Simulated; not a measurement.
# RbAl3As: a trial structure relaxed

Aim: relax a trial structure of RbAl3As and see where it ends.

Program: an electronic-structure code. Level of theory: DFT PBE, scalar-relativistic, plane waves, PAW. These are calculated values, not measurements.

### 1 Starting point

The structure is cubic, space group Pm-3m (No. 221). The conventional cell has a = 4.947 Å, b = 4.947 Å, c = 4.947 Å, α = 90.00°, β = 90.00°, γ = 90.00°. Around Rb (site symmetry m-3m) lie 6 Al at 2.47 Å. Al (site symmetry 4/mmm) is surrounded by 2 Rb at 2.47 Å and 8 Al at 3.50 Å and 4 As at 3.50 Å. As (site symmetry m-3m) has 12 Al at 3.50 Å as nearest neighbours.

Coordinates:

```
Rb Al As
1.0
     4.94676    0.00000    0.00000
     0.00000    4.94676    0.00000
     0.00000    0.00000    4.94676
Rb Al As
1 3 1
Direct
  0.50000 0.50000 0.50000
  0.00000 0.50000 0.50000
  0.50000 0.00000 0.50000
  0.50000 0.50000 0.00000
  0.00000 0.00000 0.00000
```

A structure generator made this guess: random cell by space group and Wyckoff sites (Pm-3m, No. 221). Its size is a rough estimate.

### 2 The guess as it stands, on a coarse mesh

File input.yaml:

```yaml
crystal:
  lattice:
    - [4.94676357, 0.0, 0.0]
    - [0.0, 4.94676357, 0.0]
    - [0.0, 0.0, 4.94676357]
  atoms:
    - { symbol: Rb, position: [0.5, 0.5, 0.5] }
    - { symbol: Al, position: [0.0, 0.5, 0.5] }
    - { symbol: Al, position: [0.5, 0.0, 0.5] }
    - { symbol: Al, position: [0.5, 0.5, 0.0] }
    - { symbol: As, position: [0.0, 0.0, 0.0] }
basis:
  ecutwfc: 420
kpoints:
  mp_grid: { grid: [4, 4, 4] }
hamiltonian:
  xc: pbe
scf:
  occupations: { method: gaussian, width: 0.1 }
  lower_state_search: "off"
output:
  forces: true
  stress: true
  eigenvalues: true
```

The run is started by

```console
> dft run input.yaml --threads 1 --pin off --max-ram 2048MiB --backend cpu --events-out ev --progress --plain --runs-dir out
```

Log, shortened:

```text
[...]
SCF converged after 8 iterations
Free energy (F): -9725.109102 eV
[...]
E sigma→0 (E₀):  -9725.094564 eV
Entropy (-TS):   -0.029075 eV (-5.815 meV/atom)
Fermi energy:    6.844700 eV
[...]
--- Forces (eV/Å), atoms counted from 1 ---
  atom   1  Rb     0.00000000     0.00000000    -0.00000000
  atom   2  Al    -0.00000000     0.00000000     0.00000000
  atom   3  Al     0.00000000     0.00000000    -0.00000000
  atom   4  Al     0.00000000     0.00000000     0.00000000
  atom   5  As    -0.00000000     0.00000000     0.00000000
[...]
--- Stress (GPa, compression-positive) ---
       11.659356       0.000000       0.000000
       -0.000000      11.659356       0.000000
        0.000000       0.000000      11.659356
  P = ⅓ Tr σ = 11.6594 GPa (116.594 kbar)
--- Band table (eV; the first three rows and the last of 10) ---
  k-point 0: bands = ["-29.2530", "-29.2530", "-29.2521", "-29.2521", "-29.2521", "-22.5451", "-7.2760", "-7.2760", "-7.2760", "-3.8122", "1.3893", "2.8923", "2.8923", "4.6900", "4.6900", "4.6900", "8.5396", "8.5396", "8.5396", "9.4552", "9.4552", "9.4552"]
[...]
```

Run time: 4.4 s. Hardware: 1 thread of Arm Neoverse N1, shared host; peak memory 0.41 GiB.

The probe gives pressure 11.7 GPa, largest force 0.00 eV/Å, gap on this mesh none (metal). A cheap, loose relaxation comes first.

[end of part 1 of 3]
